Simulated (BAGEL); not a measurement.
**UHF/STO-3G (density fitting with qzvpp-jkfit) run of GeOF3 (SMILES [O][Ge]([F])([F])[F])**

Aim: the electronic atomisation energy of GeOF3 at UHF/STO-3G (density fitting with qzvpp-jkfit), from 4 runs. 

Program for the calculation: BAGEL 1.2.2.

15 further runs of the same task are left out: 3 that didn't finish, 12 set aside as unsound or not needed.

### Step 1. Starting point

GeOF3: 5 atoms, total charge 0, spin state doublet. SMILES: `[O][Ge]([F])([F])[F]`. Geometry: relaxed at PBE0-D4/def2-TZVP.

Bond lengths: O1–Ge2 1.770 Å, Ge2–F3 1.697 Å, Ge2–F4 1.697 Å, Ge2–F5 1.697 Å. Angles: O1–Ge2–F3 107.1°, O1–Ge2–F4 112.2°, O1–Ge2–F5 111.5°, F3–Ge2–F4 109.3°, F3–Ge2–F5 109.9°, F4–Ge2–F5 106.8°.

### Step 2. The energy at UHF/STO-3G (density fitting with qzvpp-jkfit)

input.json reads:

```json
{ "bagel": [

{
  "title": "molecule",
  "basis": "sto-3g",
  "df_basis": "qzvpp-jkfit",
  "angstrom": true,
  "geometry": [
    { "atom": "O", "xyz": [   -0.574400,    0.094600,    1.657500 ] },
    { "atom": "Ge", "xyz": [    0.003900,   -0.010400,   -0.012400 ] },
    { "atom": "F", "xyz": [    1.388600,   -0.991000,   -0.000200 ] },
    { "atom": "F", "xyz": [   -1.154500,   -0.688300,   -1.051300 ] },
    { "atom": "F", "xyz": [    0.386300,    1.521400,   -0.635000 ] }
  ]
},
{ "title": "uhf", "nopen": 1 },
{ "title": "print", "file": "orbitals.molden", "orbitals": true }

]}
```

Launch:

```
$ BAGEL_NUM_THREADS=1 BAGEL input.json > input.out
```

Standard output:

```text
* using 1 threads per process

  ===============================================================
  ===============================================================

  *** Geometry ***

  { "atom" : "O", "xyz" : [     -1.085459,      0.178768,      3.132221 ] },
  { "atom" : "Ge", "xyz" : [      0.007370,     -0.019653,     -0.023433 ] },
  { "atom" : "F", "xyz" : [      2.624074,     -1.872719,     -0.000378 ] },
  { "atom" : "F", "xyz" : [     -2.181689,     -1.300698,     -1.986669 ] },
  { "atom" : "F", "xyz" : [      0.730001,      2.875029,     -1.199976 ] },

  Number of auxiliary basis functions:      574

  Since a DF basis is specified, we compute 2- and 3-index integrals:
    o Being stored without compression. Storage requirement is 0.007 GB

  Number of basis functions:       38
  Number of electrons      :       67

    * METHOD: MOLECULE                             0.21

  *** Open-shell HF ***

  === Nuclear Repulsion ===
   432.7578372718

      * DIIS with orbital gradients will be used.

  === UHF iteration (sto-3g) ===
      0      -2419.60196795          0.02905790           0.10
      1      -2419.73041719          0.00471084           0.10
      2      -2419.73519541          0.00153840           0.10
      3      -2419.73600365          0.00041358           0.10
      4      -2419.73611167          0.00004833           0.10
      5      -2419.73613346          0.00000799           0.10
      6      -2419.73614184          0.00000493           0.10
      7      -2419.73614715          0.00000312           0.10
      8      -2419.73614930          0.00000159           0.10
      9      -2419.73614942          0.00000090           0.10
     10      -2419.73614942          0.00000058           0.10
     11      -2419.73614942          0.00000021           0.10
     12      -2419.73614942          0.00000011           0.10
     13      -2419.73614942          0.00000009           0.10
     14      -2419.73614942          0.00000007           0.10
     15      -2419.73614942          0.00000007           0.10
     16      -2419.73614942          0.00000007           0.10
     17      -2419.73614942          0.00000007           0.10
     18      -2419.73614942          0.00000007           0.10
     19      -2419.73614942          0.00000007           0.10
     20      -2419.73614942          0.00000007           0.10
     21      -2419.73614942          0.00000006           0.10
     22      -2419.73614942          0.00000005           0.10
     23      -2419.73614943          0.00000003           0.10
     24      -2419.73614943          0.00000002           0.10
     25      -2419.73614943          0.00000001           0.10
    * SCF iteration converged.

    * S^2 (UHF) is 0.7565

    * Permanent dipole moment:
           (    0.013275,    -0.008743,    -0.008947) a.u.

    * METHOD: UHF                                  2.67

    * METHOD: PRINT                                0.00

  ===============================================================
```

It took 3.3 s on 1 thread of Arm Neoverse V2, shared host.

### Step 3. The F atom, same level

input.json reads:

```json
{ "bagel" : [

{
  "title" : "molecule",
  "basis" : "sto-3g",
  "df_basis" : "qzvpp-jkfit",
  "angstrom" : true,
  "geometry" : [
    { "atom" : "F", "xyz" : [    0.000000,    0.000000,    0.000000 ] }
  ]
},
{ "title" : "uhf", "nopen" : 1 },
{ "title" : "print", "file" : "orbitals.molden", "orbitals" : true }

]}
```

Run the same way, it converges to -97.98659 Eh (log not shown).

### Step 4. The Ge atom at the same level

calc.json reads:

```json
{ "bagel": [

{
  "title": "molecule",
  "basis": "sto-3g",
  "df_basis": "qzvpp-jkfit",
  "angstrom": "true",
  "geometry": [
    { "atom": "Ge", "xyz": [    0.000000,    0.000000,    0.000000 ] }
  ]
},
{ "title": "uhf", "nopen": 2 },
{ "title": "print", "file": "orbitals.molden", "orbitals": "true" }

]}
```

Run the same way, it converges to -2051.63677 Eh (log not shown).

### Step 5. The O atom at the same level

input.json reads:

```json
{ "bagel" : [

{
  "title" : "molecule",
  "basis" : "sto-3g",
  "df_basis" : "qzvpp-jkfit",
  "angstrom" : true,
  "geometry" : [
    { "atom" : "O", "xyz" : [    0.000000,    0.000000,    0.000000 ] }
  ]
},
{ "title" : "uhf", "nopen" : 2 },
{ "title" : "print", "file" : "orbitals.molden", "orbitals" : true }

]}
```

Launch:

```
$ BAGEL_NUM_THREADS=1 BAGEL input.json > input.out
```

Standard output:

```text
* using 1 threads per process

  ===============================================================
  ===============================================================

  *** Geometry ***

  { "atom" : "O", "xyz" : [      0.000000,      0.000000,      0.000000 ] },

  Number of auxiliary basis functions:       77

  Since a DF basis is specified, we compute 2- and 3-index integrals:
    o Being stored without compression. Storage requirement is 0.000 GB

  Number of basis functions:        5
  Number of electrons      :        8

    * METHOD: MOLECULE                             0.01

  *** Open-shell HF ***

  === Nuclear Repulsion ===
     0.0000000000

      * DIIS with orbital gradients will be used.

  === UHF iteration (sto-3g) ===
      0        -73.80421832          0.00000000           0.00
    * SCF iteration converged.

    * S^2 (UHF) is 2.0000

    * Permanent dipole moment:
           (    0.000000,    -0.000000,     0.000000) a.u.

    * METHOD: UHF                                  0.01

    * METHOD: PRINT                                0.00

  ===============================================================
```

It took 0.18 s on 1 thread of Arm Neoverse V2, shared host.

### Step 6. Summary of results

Level: UHF/STO-3G (density fitting with qzvpp-jkfit).

| quantity | value |
| --- | --- |
| molecule: total energy | -2419.73615 Eh |
| molecule: dipole moment | 0.05 D |
| molecule: ⟨S²⟩ | 0.756 |
| F atom: total energy | -97.98659 Eh |
| F atom: dipole moment | 0.00 D |
| F atom: ⟨S²⟩ | 0.750 |
| Ge atom: total energy | -2051.63677 Eh |
| Ge atom: dipole moment | 0.00 D |
| Ge atom: ⟨S²⟩ | 2.000 |
| O atom: total energy | -73.80422 Eh |
| O atom: dipole moment | 0.00 D |
| O atom: ⟨S²⟩ | 2.000 |
| electronic atomisation energy | 9.127 eV |

In words: Taking the molecule apart into free atoms costs 9.13 eV (881 kJ/mol), before zero-point energy and without spin-orbit coupling. Hartree–Fock lacks the correlation of the bonding pairs, which as a rule makes this value much too low; in minimal bases other errors can mask that. In a minimal basis such a difference can be off by several eV, whatever the method.
